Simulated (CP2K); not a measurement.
# CH4F2Si (SMILES C[SiH](F)F) at B3LYP/6-31G(d) (spherical functions)

What is the vertical singlet–triplet gap of CH4F2Si at B3LYP/6-31G* (spherical functions)? 

The results are computed with CP2K 2026.2.

3 further runs of the same task are left out: 3 set aside as unsound or not needed.

**1. The system as given**

CH4F2Si has 8 atoms, charge 0, and is taken as a singlet. SMILES: `C[SiH](F)F`. Geometry: relaxed at PBE0-D4/def2-TZVP.

Bond lengths: C1–Si2 1.840 Å, Si2–F3 1.591 Å, Si2–F4 1.591 Å, C1–H5 1.092 Å, C1–H6 1.093 Å, C1–H7 1.093 Å, Si2–H8 1.477 Å. Some angles: C1–Si2–F3 109.8°, C1–Si2–F4 109.8°, F3–Si2–F4 106.8°, C1–Si2–H8 114.8°, F3–Si2–H8 107.6°, F4–Si2–H8 107.6°, Si2–C1–H5 110.7°, Si2–C1–H6 110.6°, Si2–C1–H7 110.6°, H5–C1–H6 108.3°.

**2. The energy at B3LYP/6-31G(d) (spherical functions)**

Contents of mol.inp:

```
&GLOBAL
   PROJECT_NAME mol
   RUN_TYPE ENERGY
   PRINT_LEVEL MEDIUM
&END GLOBAL

&FORCE_EVAL
   METHOD Quickstep
   &DFT
      BASIS_SET_FILE_NAME ./6_31gs.basis
      POTENTIAL_FILE_NAME POTENTIAL
      CHARGE 0
      MULTIPLICITY 1
      &QS
         METHOD GAPW
         EPS_DEFAULT 1.0E-10
      &END QS
      &MGRID
         CUTOFF 280
         REL_CUTOFF 50
         NGRIDS 4
      &END MGRID
      &POISSON
         PERIODIC NONE
         POISSON_SOLVER MULTIPOLE
      &END POISSON
      &SCF
         SCF_GUESS ATOMIC
         EPS_SCF 1.0E-07
         MAX_SCF 150
         ADDED_MOS 5
         &DIAGONALIZATION
            ALGORITHM STANDARD
         &END DIAGONALIZATION
         &MIXING
            METHOD DIRECT_P_MIXING
            ALPHA 0.4
         &END MIXING
      &END SCF
      &XC
         &XC_FUNCTIONAL
            &HYB_GGA_XC_B3LYP
            &END HYB_GGA_XC_B3LYP
         &END XC_FUNCTIONAL
         &HF
            FRACTION 0.2
            &SCREENING
               EPS_SCHWARZ 1.0E-10
               SCREEN_ON_INITIAL_P F
            &END SCREENING
            &INTERACTION_POTENTIAL
               POTENTIAL_TYPE COULOMB
            &END INTERACTION_POTENTIAL
            &MEMORY
               MAX_MEMORY 1050
            &END MEMORY
         &END HF
      &END XC
      &PRINT
         &MOMENTS
            PERIODIC F
            REFERENCE COM
            MAX_MOMENT 1
         &END MOMENTS
         &MO ON
            ENERGIES T
            OCCUPATION_NUMBERS T
            NDIGITS 6
            &EACH
               QS_SCF 0
            &END EACH
            ADD_LAST NUMERIC
         &END MO
         &LOWDIN ON
         &END LOWDIN
         &HIRSHFELD OFF
         &END HIRSHFELD
         &MO_MOLDEN ON
            NDIGITS 8
         &END MO_MOLDEN
      &END PRINT
   &END DFT
   &SUBSYS
      &CELL
         ABC [angstrom] 10.4 10.4 9.6
         PERIODIC NONE
      &END CELL
      &COORD
         C      4.593150     6.178150     4.463500
         Si     5.309550     4.521250     4.818800
         F      6.896550     4.618150     4.864900
         F      4.944850     3.512550     3.644200
         H      4.966850     6.565450     3.512800
         H      4.857550     6.887450     5.251500
         H      3.503450     6.120850     4.406800
         H      4.862150     3.910750     6.087200
      &END COORD
      &KIND C
         BASIS_SET 6-31Gs
         POTENTIAL ALL
         LEBEDEV_GRID 194
         RADIAL_GRID 100
      &END KIND
      &KIND Si
         BASIS_SET 6-31Gs
         POTENTIAL ALL
         LEBEDEV_GRID 194
         RADIAL_GRID 100
      &END KIND
      &KIND F
         BASIS_SET 6-31Gs
         POTENTIAL ALL
         LEBEDEV_GRID 194
         RADIAL_GRID 100
      &END KIND
      &KIND H
         BASIS_SET 6-31Gs
         POTENTIAL ALL
         LEBEDEV_GRID 194
         RADIAL_GRID 100
      &END KIND
   &END SUBSYS
&END FORCE_EVAL
```

Started as:

```console
$ OMP_NUM_THREADS=1 cp2k.psmp -i mol.inp -o mol.out
```

The program printed:

```text
CP2K| version string:                                       CP2K version 2026.2
[...]
 GLOBAL| Method name                                                        CP2K
[...]
 GLOBAL| Run type                                                         ENERGY
[...]
 DFT| Spin restricted Kohn-Sham (RKS) calculation                            RKS
 DFT| Multiplicity                                                             1
[...]
 DFT| Charge                                                                   0
[...]
 FUNCTIONAL| HYB_GGA_XC_B3LYP:
[...]
 QS| Method:                                                                GAPW
[...]
 QS| Density cutoff [a.u.]:                                                140.0
[...]
 QS| Relative density cutoff [a.u.]:                                        25.0
[...]
                             - Atoms:                                          8
[...]
                             - Spherical basis functions:                     68
[...]
 Number of electrons:                                                         42
[...]
     1 P_Mix/Diag. 0.40E+00    3.6     0.50590086      -530.1405581215 -5.30E+02
[...]
    13 DIIS/Diag.  0.14E-06    1.1     0.00000007      -529.8207046384 -1.14E-12
  *** SCF run converged in    13 steps ***
[...]
  Overlap energy of the core charge distribution:               0.00000259314077
  Self energy of the core charge distribution:               -369.54182906885268
  Core Hamiltonian energy:                                   -176.14912900882908
  Hartree energy:                                              87.39269382884184
  Exchange-correlation energy:                                -13.24741861358122
  Hartree-Fock Exchange energy:                                -9.45211313580280
[...]
                     Mulliken Population Analysis
 #  Atom  Element  Kind  Atomic population                           Net charge
       1     C        1          6.703804                             -0.703804
       2     Si       2         12.956290                              1.043710
       3     F        3          9.390760                             -0.390760
       4     F        3          9.390867                             -0.390867
       5     H        4          0.809466                              0.190534
       6     H        4          0.816480                              0.183520
       7     H        4          0.816424                              0.183576
       8     H        4          1.115909                             -0.115909
 # Total charge                             42.000000                  0.000000
[...]
  Dipole moment [Debye]
    X= -0.1240896E+01 Y=  0.1498169E+01 Z=  0.6317316E+00  Total=      2.0453403
 ENERGY| Total FORCE_EVAL ( QS ) energy [hartree]           -529.820704638437292
[...]
```

Run time: 18 s. Hardware: 1 thread of Arm Neoverse V2, shared host; peak memory 0.59 GiB.

**3. The triplet at the same level**

Contents of job.inp:

```
&global
   project_name job
   run_type ENERGY
   print_level MEDIUM
&end

&force_eval
   method QUICKSTEP
   &dft
      basis_set_file_name ./6_31gs.basis
      potential_file_name POTENTIAL
      multiplicity 3
      spin_polarized T
      &qs
         method GAPW
         eps_default 1.0E-10
      &end
      &mgrid
         cutoff 280
         rel_cutoff 50
         ngrids 4
      &end
      &poisson
         periodic NONE
         poisson_solver MULTIPOLE
      &end
      &scf
         scf_guess ATOMIC
         eps_scf 1.0E-07
         max_scf 80
         added_mos 5
         &diagonalization
            algorithm STANDARD
         &end
         &mixing
            method DIRECT_P_MIXING
            alpha 0.4
         &end
      &end
      &xc
         &xc_functional
            &hyb_gga_xc_b3lyp
            &end
         &end
         &hf
            fraction 0.2
            &screening
               eps_schwarz 1.0E-10
            &end
            &memory
               max_memory 1050
            &end
         &end
      &end
      &print
         &moments
            periodic F
            reference COM
            max_moment 1
         &end
         &mo ON
            energies T
            occupation_numbers T
            ndigits 6
            &each
               qs_scf 0
            &end
            add_last NUMERIC
         &end
         &lowdin ON
         &end
         &hirshfeld OFF
         &end
         &mo_molden ON
            ndigits 8
         &end
      &end
   &end
   &subsys
      &cell
         abc 10.4 10.4 9.6
         periodic NONE
      &end
      &coord
         UNIT bohr
         C     -0.7315130     1.6661715    -0.3301352
         Si     0.6222868    -1.4649157     0.3412845
         F      3.6212822    -1.2818012     0.4284009
         F     -0.0668963    -3.3710824    -1.8783878
         H     -0.0253223     2.3980625    -2.1266978
         H     -0.2318694     3.0065543     1.1589690
         H     -2.7907475     1.5578902    -0.4372826
         H     -0.2231767    -2.6185935     2.7382132
      &end
      &topology
         &center_coordinates
         &end
      &end
      &kind C
         basis_set 6-31Gs
         potential ALL
         lebedev_grid 194
         radial_grid 100
      &end
      &kind Si
         basis_set 6-31Gs
         potential ALL
         lebedev_grid 194
         radial_grid 100
      &end
      &kind F
         basis_set 6-31Gs
         potential ALL
         lebedev_grid 194
         radial_grid 100
      &end
      &kind H
         basis_set 6-31Gs
         potential ALL
         lebedev_grid 194
         radial_grid 100
      &end
   &end
&end
```

Started as:

```console
$ OMP_NUM_THREADS=1 cp2k.psmp -i job.inp > job.out 2>&1
```

The program printed:

```text
CP2K| version string:                                       CP2K version 2026.2
[...]
 GLOBAL| Method name                                                        CP2K
[...]
 GLOBAL| Run type                                                         ENERGY
[...]
 DFT| Spin unrestricted (spin-polarized) Kohn-Sham calculation               UKS
 DFT| Multiplicity                                                             3
[...]
 DFT| Charge                                                                   0
[...]
 FUNCTIONAL| HYB_GGA_XC_B3LYP:
[...]
 QS| Method:                                                                GAPW
[...]
 QS| Density cutoff [a.u.]:                                                140.0
[...]
 QS| Relative density cutoff [a.u.]:                                        25.0
[...]
                             - Atoms:                                          8
[...]
                             - Spherical basis functions:                     68
[...]
 Number of electrons:                                                         22
[...]
     1 P_Mix/Diag. 0.40E+00    4.4     0.34626519      -530.1767788940 -5.30E+02
[...]
    72 DIIS/Diag.  0.12E-07    2.0     0.00000010      -529.4978333882  1.14E-13
  *** SCF run converged in    72 steps ***
[...]
  Overlap energy of the core charge distribution:               0.00000259314096
  Self energy of the core charge distribution:               -369.54182906885268
  Core Hamiltonian energy:                                   -176.13432569020375
  Hartree energy:                                              87.65710533940025
  Exchange-correlation energy:                                -13.18121685075207
  Hartree-Fock Exchange energy:                                -9.41649201467786
[...]
  Ideal and single determinant S**2 :                    2.000000       2.003158
[...]
                     Mulliken Population Analysis
 #  Atom  Element  Kind  Atomic population (alpha,beta) Net charge  Spin moment
       1     C        1         3.481371     3.095062    -0.576433     0.386309
       2     Si       2         7.349405     6.282589     0.368006     1.066816
       3     F        3         4.694307     4.591400    -0.285707     0.102907
       4     F        3         4.693489     4.591916    -0.285404     0.101573
       5     H        4         0.384150     0.380568     0.235282     0.003582
       6     H        4         0.396346     0.375273     0.228382     0.021073
       7     H        4         0.396251     0.375326     0.228423     0.020924
       8     H        4         0.604682     0.307867     0.087451     0.296816
 # Total charge and spin       22.000000    20.000000     0.000000     2.000000
[...]
  Dipole moment [Debye]
    X= -0.1738196E+01 Y=  0.2566767E+01 Z=  0.4581402E+00  Total=      3.1336099
 ENERGY| Total FORCE_EVAL ( QS ) energy [hartree]           -529.497833388164509
[...]
```

Run time: 2.4 min. Hardware: 1 thread of Arm Neoverse V2, shared host; peak memory 0.73 GiB.

**4. Summary of results**

Level: B3LYP/6-31G* (spherical functions).

| quantity | value |
| --- | --- |
| singlet: total energy | -529.82070 Eh |
| singlet: dipole moment | 2.05 D |
| singlet: HOMO energy | -8.91 eV |
| singlet: LUMO energy | 1.44 eV |
| singlet: HOMO–LUMO gap | 10.35 eV |
| triplet: total energy | -529.49783 Eh |
| triplet: dipole moment | 3.13 D |
| triplet: HOMO energy (highest over α and β) | -0.49 eV |
| triplet: ⟨S²⟩ | 2.003 |
| vertical energy of the triplet above the singlet | 8.786 eV |

**Reading.** At this shape the triplet lies 8.79 eV (848 kJ/mol) above the singlet.
